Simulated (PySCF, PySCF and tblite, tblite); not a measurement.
**C5H7FSi: a path driven as a shift of bonds, and NMR exchange**

How fast is a shift of bonds in C5H7FSi (`FC1=C[C@H]([SiH3])C=C1`), and when do the exchanging lines merge?

Computed with tblite 0.8.0 (tight binding) and PySCF 2.14.0 (DFT, with response routines of our own); each step states its level. Atoms count from 0 throughout.

## 1. The starting structure

14 atoms, charge 0, multiplicity 1; geometry from: force field or distance geometry start.

Bonds of the start (Å): C1–C2 1.32, C1–C6 1.45, C2–C3 1.50, C2–H7 1.10, C3–C5 1.48, C3–H8 1.12, C3–Si4 1.86, C5–C6 1.33, C5–H12 1.08, C6–H13 1.09, F0–C1 1.37, Si4–H10 1.46, Si4–H11 1.46, Si4–H9 1.49.

## 2. GFN2-xTB relaxation, start minimum

Job settings and geometry (Å):

```
{"job": {"xc": "GFN2-xTB", "basis": "xTB", "kind": "relax"}, "charge": 0, "multiplicity": 1}
F      3.980300     1.033000     1.955600
C      2.948100     0.929800     1.054700
C      1.740900     0.449800     1.260100
C      0.925000     0.518700     0.002400
Si     0.271000    -1.136200    -0.527800
C      1.906000     1.102400    -0.931800
C      3.068500     1.342900    -0.333500
H      1.335400     0.065600     2.205400
H      0.101100     1.250400     0.186900
H     -1.210700    -1.045000    -0.435200
H      0.651200    -2.227800     0.363300
H      0.667200    -1.514300    -1.884700
H      1.694800     1.313600    -1.967100
H      3.970500     1.764900    -0.766800
```

Run with:

```sh
$ OMP_NUM_THREADS=1 python ens_run.py task.json out
```

The driver reads the study from task.json and runs its stages one after another.

Log:

```text
step      E/eV     max force
  0    -562.99152    2.322
  1    -563.08939    1.682
  2    -563.12948    0.305
  3    -563.13690    0.205
  4    -563.14300    0.226
  5    -563.14786    0.173
  6    -563.15146    0.155
  7    -563.15401    0.120
  8    -563.15636    0.158
  9    -563.15846    0.116
 10    -563.15975    0.088
 11    -563.16034    0.059
 12    -563.16081    0.069
 13    -563.16160    0.096
 14    -563.16273    0.107
 15    -563.16412    0.112
 16    -563.16542    0.093
 17    -563.16652    0.100
 18    -563.16753    0.075
 19    -563.16870    0.092
 20    -563.17024    0.139
 21    -563.17218    0.152
 22    -563.17414    0.129
 23    -563.17577    0.094
 24    -563.17707    0.096
 25    -563.17817    0.098
 26    -563.17907    0.083
 27    -563.17968    0.073
 28    -563.18013    0.058
 29    -563.18061    0.055
 30    -563.18111    0.054
 31    -563.18151    0.053
 32    -563.18174    0.034
 33    -563.18186    0.032
 34    -563.18197    0.030
 35    -563.18209    0.035
 36    -563.18220    0.037
 37    -563.18231    0.031
 38    -563.18243    0.027
 39    -563.18253    0.025
 40    -563.18262    0.027
 41    -563.18270    0.025
 42    -563.18282    0.037
 43    -563.18303    0.049
 44    -563.18338    0.057
 45    -563.18396    0.076
 46    -563.18487    0.090
 47    -563.18618    0.126
 48    -563.18769    0.165
 49    -563.18969    0.165
 50    -563.19159    0.155
 51    -563.19387    0.163
 52    -563.19676    0.147
 53    -563.20125    0.189
 54    -563.20420    0.192
 55    -563.20904    0.235
 56    -563.21088    0.174
 57    -563.21594    0.210
 58    -563.21947    0.152
 59    -563.22516    0.148
 60    -563.22878    0.204
 61    -563.23331    0.157
 62    -563.23779    0.159
 63    -563.24273    0.143
 64    -563.24838    0.149
 65    -563.25464    0.179
 66    -563.25860    0.215
 67    -563.25787    0.330
 68    -563.26477    0.137
 69    -563.26593    0.096
 70    -563.26714    0.052
 71    -563.26784    0.062
 72    -563.26848    0.070
 73    -563.26905    0.051
 74    -563.26941    0.041
 75    -563.26968    0.044
 76    -563.26995    0.040
 77    -563.27020    0.041
 78    -563.27044    0.043
 79    -563.27066    0.043
 80    -563.27086    0.033
 81    -563.27104    0.038
 82    -563.27122    0.038
 83    -563.27142    0.032
 84    -563.27165    0.036
 85    -563.27183    0.028
 86    -563.27193    0.020
 87    -563.27199    0.017
 88    -563.27203    0.016
 89    -563.27207    0.015
 90    -563.27211    0.017
 91    -563.27215    0.022
 92    -563.27218    0.018
 93    -563.27221    0.011
 94    -563.27222    0.011
 95    -563.27223    0.012
 96    -563.27224    0.008
 97    -563.27225    0.004
 98    -563.27225    0.003
 99    -563.27225    0.004
100    -563.27225    0.002
```

Gain 0.281 eV; displacement 0.58 Å root mean square.

## 3. Relaxed scan, to the middle

Job settings and geometry (Å):

```
{"job": {"xc": "GFN2-xTB", "basis": "xTB", "coordinate": [["d", [4, 3], 1], ["d", [4, 5], -1]], "kind": "drive"}, "charge": 0, "multiplicity": 1}
F      3.744699     0.828732     2.084817
C      2.814315     0.853527     1.112833
C      1.494608     0.637870     1.273978
C      0.868671     0.692433    -0.061040
Si     0.372707    -1.114319    -0.526483
C      1.976110     1.078550    -0.956136
C      3.128578     1.125791    -0.257660
H      0.973475     0.431525     2.188401
H     -0.021898     1.311613    -0.131049
H     -0.659826    -1.548103     0.415565
H      1.561278    -1.956141    -0.446055
H     -0.171669    -1.089342    -1.885340
H      1.852226     1.256689    -2.008160
H      4.116013     1.338978    -0.622194
```

Log:

```text
point  coordinate     E/eV
  0     -0.674     -563.24540
  1     -0.524     -563.17064
  2     -0.366     -563.05921
  3     -0.197     -562.93677
  4     -0.001     -562.87542
```

The highest point is number 4, 8.5 kcal/mol above the first.

## 4. Relaxed scan, from the middle, back

Job settings and geometry (Å):

```
{"job": {"xc": "GFN2-xTB", "basis": "xTB", "coordinate": [["d", [4, 3], 1], ["d", [4, 5], -1]], "kind": "drive"}, "charge": 0, "multiplicity": 1}
F      3.863994     0.616330     1.860102
C      2.821467     0.762245     1.018313
C      1.495732     0.832298     1.414776
C      0.718789     0.927378     0.247345
Si     0.717926    -0.967768    -0.686518
C      1.636123     0.926251    -0.881636
C      2.937244     0.830625    -0.360235
H      1.132327     0.799573     2.423802
H     -0.287728     1.301731     0.212770
H     -0.664654    -1.292800    -0.306184
H      1.692090    -1.724739     0.079119
H      0.762909    -1.264802    -2.123341
H      1.402264     1.307834    -1.858402
H      3.849532     0.792471    -0.923231
```

Log:

```text
point  coordinate     E/eV
  0     -0.125     -562.90493
  1     -0.235     -562.96290
  2     -0.345     -563.04409
  3     -0.445     -563.11771
  4     -0.542     -563.18148
  5     -0.636     -563.23036
  6     -0.728     -563.26031
  7     -0.819     -563.27061
```

## 5. Relaxed scan, from the middle, on

job is that of step 4.

Log:

```text
point  coordinate     E/eV
  0      0.123     -562.90416
  1      0.234     -562.96176
  2      0.344     -563.04324
  3      0.444     -563.11687
  4      0.541     -563.18096
  5      0.635     -563.22863
  6      0.729     -563.26010
  7      0.820     -563.27049
```

## 6. Nudged elastic band, leg 1

Job settings and geometry (Å):

```
{"job": {"xc": "GFN2-xTB", "basis": "xTB", "kind": "neb"}, "charge": 0, "multiplicity": 1}
F      3.777338     0.827923     2.048962
C      2.834564     0.851383     1.088936
C      1.517205     0.635141     1.267105
C      0.874000     0.689261    -0.059835
Si     0.364237    -1.115214    -0.518727
C      1.969992     1.074819    -0.969346
C      3.131202     1.123075    -0.285731
H      1.007619     0.428493     2.187998
H     -0.015908     1.310723    -0.118289
H     -0.661590    -1.541415     0.433953
H      1.547289    -1.965745    -0.448739
H     -0.192803    -1.087063    -1.872385
H      1.832763     1.253535    -2.019630
H      4.113906     1.336820    -0.662641
```

Log:

```text
image   E - E0 / eV
  0       0.0000
  1       0.0406
  2       0.1669
  3       0.3968
  4       0.1561
  5       0.0401
  6      -0.0000
```

The highest point is number 3, 9.2 kcal/mol above the first.

## 7. Saddle search, leg 1

Job settings and geometry (Å):

```
{"job": {"xc": "GFN2-xTB", "basis": "xTB", "kind": "saddle"}, "charge": 0, "multiplicity": 1}
F      2.297200     0.325181     1.844374
C      1.253531     0.475185     1.003495
C     -0.070804     0.552896     1.409557
C     -0.852904     0.662833     0.250917
Si    -0.863296    -1.236510    -0.702872
C      0.053181     0.647034    -0.887140
C      1.360967     0.547367    -0.373235
H     -0.426122     0.520279     2.421817
H     -1.859412     1.037458     0.221435
H     -2.238686    -1.550370    -0.291325
H      0.115591    -2.003307     0.044699
H     -0.852182    -1.534402    -2.140826
H     -0.187436     1.040153    -1.858210
H      2.270371     0.516204    -0.942686
```

Log:

```text
step      E/eV     max force
  0    -562.87540   0.0377
  1    -562.87578   0.0119
  2    -562.87579   0.0000
lowest wavenumbers (cm-1): -268.2 141.4 180.0 310.4 372.2 435.0
```

Point group Cs; 1 imaginary mode, 268i cm⁻¹, carried by C3, C5, Si4. Steps downhill from it reached both ends.

## 8. DFT refinement, start: PBE0-D3(BJ)/def2-SVP

Job settings and geometry (Å):

```
{"job": {"xc": "PBE0", "basis": "def2-SVP", "kind": "refine"}, "charge": 0, "multiplicity": 1}
F      3.744699     0.828732     2.084817
C      2.814315     0.853527     1.112833
C      1.494608     0.637870     1.273978
C      0.868671     0.692433    -0.061040
Si     0.372707    -1.114319    -0.526483
C      1.976110     1.078550    -0.956136
C      3.128578     1.125791    -0.257660
H      0.973475     0.431525     2.188401
H     -0.021898     1.311613    -0.131049
H     -0.659826    -1.548103     0.415565
H      1.561278    -1.956141    -0.446055
H     -0.171669    -1.089342    -1.885340
H      1.852226     1.256689    -2.008160
H      4.116013     1.338978    -0.622194
```

Log:

```text
step      E/eV     max force
  0    -15872.07953   1.2091
  1    -15872.16071   0.1663
  2    -15872.16292   0.0255
  3    -15872.16309   0.0100
```

Wall time 73 s (1 thread of Arm Neoverse N1, shared host); peak memory 0.58 GiB.

Relaxing gained 0.084 eV and moved the atoms by 0.03 Å on average (rms).

DFT refinement, saddle of leg 1: PBE0-D3(BJ)/def2-SVP:

Job settings and geometry (Å):

```
{"job": {"xc": "PBE0", "basis": "def2-SVP", "kind": "refine"}, "charge": 0, "multiplicity": 1}
F      2.304229     0.324916     1.835332
C      1.255949     0.474992     1.000989
C     -0.065636     0.548114     1.410557
C     -0.853520     0.653967     0.251548
Si    -0.869375    -1.236007    -0.694954
C      0.052519     0.656326    -0.886462
C      1.358855     0.551974    -0.378527
H     -0.419080     0.514116     2.423112
H     -1.857361     1.036840     0.229552
H     -2.256297    -1.545239    -0.322302
H      0.095752    -2.002080     0.070961
H     -0.817996    -1.540755    -2.131085
H     -0.194582     1.041447    -1.858782
H      2.266544     0.521389    -0.949938
```

Log:

```text
step      E/eV     max force
  0    -15871.52532   1.2853
  1    -15871.61792   0.2210
  2    -15871.61985   0.0346
  3    -15871.61989   0.0120
```

It took 71 s on 1 thread of Arm Neoverse N1, shared host; peak memory 0.63 GiB.

Gain 0.095 eV; displacement 0.03 Å root mean square.

## 9. Shieldings, start: PBE0/pcSseg-1

Job settings and geometry (Å):

```
{"job": {"kind": "nmr", "xc": "PBE0", "basis": "pcSseg-1", "pop": false}, "charge": 0, "multiplicity": 1}
F      3.740525     0.821911     2.072591
C      2.814931     0.857329     1.125641
C      1.487181     0.638225     1.292146
C      0.866899     0.706256    -0.056134
Si     0.373215    -1.083013    -0.522345
C      1.979301     1.086203    -0.965007
C      3.136591     1.132037    -0.256360
H      0.972586     0.412729     2.224660
H     -0.043451     1.323860    -0.140765
H     -0.676108    -1.573068     0.422824
H      1.585916    -1.945164    -0.441902
H     -0.193441    -1.114954    -1.906511
H      1.864267     1.255781    -2.036182
H      4.140877     1.329674    -0.631179
```

Log:

```text
coarse grid: 12480 points
cycle   1  E = -583.4488523687  dE =  9.679e-01  |g| = 4.761e-01  |ddm| = 3.439e+00
cycle   2  E = -583.4351121976  dE =  1.374e-02  |g| = 5.654e-01  |ddm| = 8.525e-01
cycle   3  E = -583.4935832874  dE = -5.847e-02  |g| = 6.360e-02  |ddm| = 4.543e-01
cycle   4  E = -583.4941063101  dE = -5.230e-04  |g| = 4.227e-02  |ddm| = 9.774e-02
cycle   5  E = -583.4945782990  dE = -4.720e-04  |g| = 6.919e-03  |ddm| = 4.505e-02
cycle   6  E = -583.4945856326  dE = -7.334e-06  |g| = 3.635e-03  |ddm| = 8.349e-03
cycle   7  E = -583.4945885275  dE = -2.895e-06  |g| = 3.360e-04  |ddm| = 3.506e-03
final grid: 117176 points
cycle   8  E = -583.5414149589  dE = -2.649e-05  |g| = 6.510e-03  |ddm| = 3.598e-02
cycle   9  E = -583.5414070801  dE =  7.879e-06  |g| = 9.068e-03  |ddm| = 1.472e-02
cycle  10  E = -583.5414256162  dE = -1.854e-05  |g| = 8.711e-04  |ddm| = 8.268e-03
cycle  11  E = -583.5414257331  dE = -1.170e-07  |g| = 2.217e-04  |ddm| = 9.801e-04
cycle  12  E = -583.5414257405  dE = -7.359e-09  |g| = 7.726e-05  |ddm| = 2.553e-04
cycle  13  E = -583.5414257418  dE = -1.290e-09  |g| = 3.295e-05  |ddm| = 9.828e-05
cycle  14  E = -583.5414257421  dE = -2.742e-10  |g| = 4.216e-06  |ddm| = 2.942e-05
converged SCF energy = -583.5414257421

GIAO shielding tensors (ppm)
atom      isotropic    diamagn.    paramagn.     s11        s22        s33       span
  0 F      301.281     470.209    -168.928    196.696    291.416    415.732    219.036
  1 C       12.204     255.737    -243.533    -68.365     43.258     61.717    130.083
  2 C       71.073     255.599    -184.526     -5.002     60.615    157.605    162.608
  3 C      143.484     247.961    -104.476    124.707    149.407    156.338     31.631
  4 Si     408.849     879.702    -470.853    358.748    402.059    465.739    106.991
  5 C       41.144     256.319    -215.175    -64.362     27.444    160.351    224.713
  6 C       52.591     257.944    -205.354    -39.730     52.142    145.359    185.089
  7 H       25.360      30.686      -5.327     23.126     26.281     26.672      3.546
  8 H       27.857      30.666      -2.809     23.967     25.186     34.417     10.449
  9 H       26.975      29.624      -2.649     23.448     24.876     32.602      9.154
 10 H       28.512      29.380      -0.868     24.487     27.508     33.541      9.054
 11 H       26.939      29.540      -2.601     23.414     24.721     32.681      9.266
 12 H       24.570      30.811      -6.241     23.022     24.402     26.285      3.263
 13 H       24.618      28.911      -4.293     22.826     24.219     26.809      3.983
```

Wall time 26 s (1 thread of Arm Neoverse N1, shared host); peak memory 0.76 GiB.

Key values: HOMO -6.66 eV, LUMO -0.78 eV; dipole 1.68 D.

## 10. Shieldings, saddle of leg 1: PBE0/pcSseg-1

Job settings and geometry (Å):

```
{"job": {"kind": "nmr", "xc": "PBE0", "basis": "pcSseg-1", "pop": false}, "charge": 0, "multiplicity": 1}
F      2.292976     0.306308     1.827800
C      1.266744     0.495192     1.009678
C     -0.065160     0.562760     1.424800
C     -0.851313     0.696765     0.257582
Si    -0.867518    -1.218833    -0.693762
C      0.058701     0.698822    -0.885518
C      1.372934     0.566422    -0.381177
H     -0.424287     0.475672     2.448378
H     -1.889867     1.030478     0.222323
H     -2.277920    -1.565481    -0.313095
H      0.118927    -2.003811     0.087754
H     -0.814900    -1.561591    -2.154697
H     -0.209158     1.034964    -1.888816
H      2.289842     0.482332    -0.961252
```

Log:

```text
coarse grid: 12480 points
cycle   1  E = -583.4259032353  dE =  1.067e+00  |g| = 4.803e-01  |ddm| = 3.452e+00
cycle   2  E = -583.4101670799  dE =  1.574e-02  |g| = 5.712e-01  |ddm| = 9.815e-01
cycle   3  E = -583.4731726486  dE = -6.301e-02  |g| = 3.849e-02  |ddm| = 5.543e-01
cycle   4  E = -583.4733760610  dE = -2.034e-04  |g| = 2.074e-02  |ddm| = 4.806e-02
cycle   5  E = -583.4734666180  dE = -9.056e-05  |g| = 6.765e-03  |ddm| = 2.740e-02
cycle   6  E = -583.4734776393  dE = -1.102e-05  |g| = 2.151e-03  |ddm| = 9.165e-03
cycle   7  E = -583.4734787919  dE = -1.153e-06  |g| = 3.580e-04  |ddm| = 2.616e-03
final grid: 117176 points
cycle   8  E = -583.5198685497  dE = -2.580e-05  |g| = 7.199e-03  |ddm| = 3.399e-02
cycle   9  E = -583.5198573856  dE =  1.116e-05  |g| = 1.024e-02  |ddm| = 1.718e-02
cycle  10  E = -583.5198815098  dE = -2.412e-05  |g| = 9.114e-04  |ddm| = 9.950e-03
cycle  11  E = -583.5198816352  dE = -1.254e-07  |g| = 2.161e-04  |ddm| = 9.954e-04
cycle  12  E = -583.5198816424  dE = -7.159e-09  |g| = 6.266e-05  |ddm| = 2.129e-04
cycle  13  E = -583.5198816431  dE = -7.304e-10  |g| = 2.907e-05  |ddm| = 8.630e-05
converged SCF energy = -583.5198816431

GIAO shielding tensors (ppm)
atom      isotropic    diamagn.    paramagn.     s11        s22        s33       span
  0 F      307.848     471.428    -163.581    208.815    290.817    423.910    215.095
  1 C       10.344     250.451    -240.107    -61.384     23.977     68.440    129.823
  2 C       70.797     254.042    -183.245      8.369     42.515    161.505    153.135
  3 C       93.143     256.944    -163.802     27.491     88.292    163.645    136.154
  4 Si     395.993     876.345    -480.352    264.009    454.564    469.406    205.397
  5 C       93.331     256.936    -163.606     27.840     88.558    163.594    135.754
  6 C       70.845     254.034    -183.189      8.451     42.495    161.588    153.137
  7 H       24.942      30.439      -5.497     22.195     25.941     26.689      4.494
  8 H       25.832      32.054      -6.223     22.631     25.654     29.210      6.579
  9 H       25.891      28.182      -2.291     21.942     23.501     32.229     10.287
 10 H       29.982      28.032       1.949     24.832     28.830     36.283     11.451
 11 H       25.891      28.180      -2.289     21.949     23.502     32.223     10.274
 12 H       25.834      32.047      -6.213     22.630     25.649     29.224      6.594
 13 H       24.945      30.433      -5.488     22.197     25.941     26.697      4.500
```

Run time: 25 s. Hardware: 1 thread of Arm Neoverse N1, shared host; peak memory 0.77 GiB.

In short: HOMO -6.85 eV, LUMO -0.31 eV; dipole 1.97 D.

[end of part 1 of 2]
